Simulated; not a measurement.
**Cd2S: a trial structure relaxed**

Aim: relax Cd2S from this start, anti-rutile type (P4_2/mnm, No. 136), and see where it ends.

Program: an electronic-structure code. Level of theory: DFT r2SCAN, scalar-relativistic, plane waves, PAW. These are calculated values, not measurements.

## (1) Starting point

It takes space group P4_2/mnm (No. 136, tetragonal). Conventional cell: a = 6.326 Å, b = 6.326 Å, c = 4.075 Å, α = 90.00°, β = 90.00°, γ = 90.00°. Cd (site symmetry m2m) is surrounded by 3 S at 2.68 to 2.74 Å. Around S (site symmetry mmm) lie 6 Cd at 2.68 to 2.74 Å.

Structure file:

```cif
data_structure
_symmetry_space_group_name_H-M 'P 1'
_symmetry_Int_Tables_number 1
_cell_length_a 6.3261
_cell_length_b 6.3261
_cell_length_c 4.0746
_cell_angle_alpha 90.000
_cell_angle_beta 90.000
_cell_angle_gamma 90.000
_cell_volume 163.07
loop_
_atom_site_label
_atom_site_type_symbol
_atom_site_fract_x
_atom_site_fract_y
_atom_site_fract_z
_atom_site_occupancy
Cd1 Cd 0.30600 0.30600 0.00000 1
Cd2 Cd 0.19400 0.80600 0.50000 1
Cd3 Cd 0.69400 0.69400 0.00000 1
Cd4 Cd 0.80600 0.19400 0.50000 1
S1 S 0.00000 0.00000 0.00000 1
S2 S 0.50000 0.50000 0.50000 1
```

## (2) A first look at the start

input.yaml reads:

```yaml
crystal:
  lattice:
    - [6.3260994727, 0.0, 0.0]
    - [0.0, 6.3260994727, 0.0]
    - [0.0, 0.0, 4.0746470047]
  atoms:
    - { symbol: Cd, position: [0.306, 0.306, 0.0] }
    - { symbol: Cd, position: [0.194, 0.806, 0.5] }
    - { symbol: Cd, position: [0.694, 0.694, 0.0] }
    - { symbol: Cd, position: [0.806, 0.194, 0.5] }
    - { symbol: S, position: [0.0, 0.0, 0.0] }
    - { symbol: S, position: [0.5, 0.5, 0.5] }
basis:
  ecutwfc: 500
kpoints:
  mp_grid: { grid: [4, 4, 4] }
hamiltonian:
  xc: r2scan
scf:
  occupations: { method: gaussian, width: 0.1 }
  lower_state_search: "off"
output:
  forces: true
  stress: true
  eigenvalues: true
```

The run is started by

```
dft run input.yaml --threads 1 --pin off --max-ram 2560MiB --backend cpu --events-out ev --progress --plain --runs-dir out
```

The program printed (excerpt; [...] marks lines left out):

```text
Warning: RAYON_NUM_THREADS=1 ignored (pool sized by the plan → 1); use --threads N
[...]
Pseudopotentials: kind: paw
Pseudopotential: Cd, paw, valence charge 20, recommended cutoff 500 eV (meta_gga), Cd.paw
Pseudopotential: S, paw, valence charge 6, recommended cutoff 500 eV (meta_gga), S.paw
Functional definition: r2SCAN
[...]
Crystal: 6 atoms, lattice volume = 163.065 Å³
Basis set: ecut = 500 eV, 4147 PW (Γ), exchange–correlation on 192×192×120 points (64 copies of the dense FFT grid, shifted against one another)
Bands: 56, of which v1, the nominal top of the filled ones, is band 46 counted from 1 (45 counted from 0)
Symmetry: 16 space group operations
[...]
SCF converged after 8 iterations
Free energy (F): -34883.948579 eV
[...]
E sigma→0 (E₀):  -34883.940068 eV
Entropy (-TS):   -0.017022 eV (-2.837 meV/atom)
Fermi energy:    8.927486 eV
[...]
--- Forces (eV/Å), atoms counted from 1 ---
  atom   1  Cd    -0.27314777    -0.27314777     0.00000000
  atom   2  Cd     0.27314777    -0.27314777     0.00000000
  atom   3  Cd     0.27314777     0.27314777     0.00000000
  atom   4  Cd    -0.27314777     0.27314777     0.00000000
  atom   5  S     -0.00000000    -0.00000000     0.00000000
  atom   6  S     -0.00000000     0.00000000     0.00000000
[...]
--- Stress (GPa, compression-positive) ---
        0.290484       0.000000       0.000000
        0.000000       0.290484       0.000000
        0.000000       0.000000       1.552956
  P = ⅓ Tr σ = 0.7113 GPa (7.113 kbar)
--- Band table (eV; the first three rows and the last of 18) ---
[...]
```

Wall time 19 s (1 thread of Arm Neoverse V2, shared host); peak memory 0.74 GiB.

The probe gives pressure 0.7 GPa, largest force 0.39 eV/Å, gap on this mesh none (metal). The gap decides the next run's mesh: 6×6×10 points.

(Continued in part 2 of 3.)
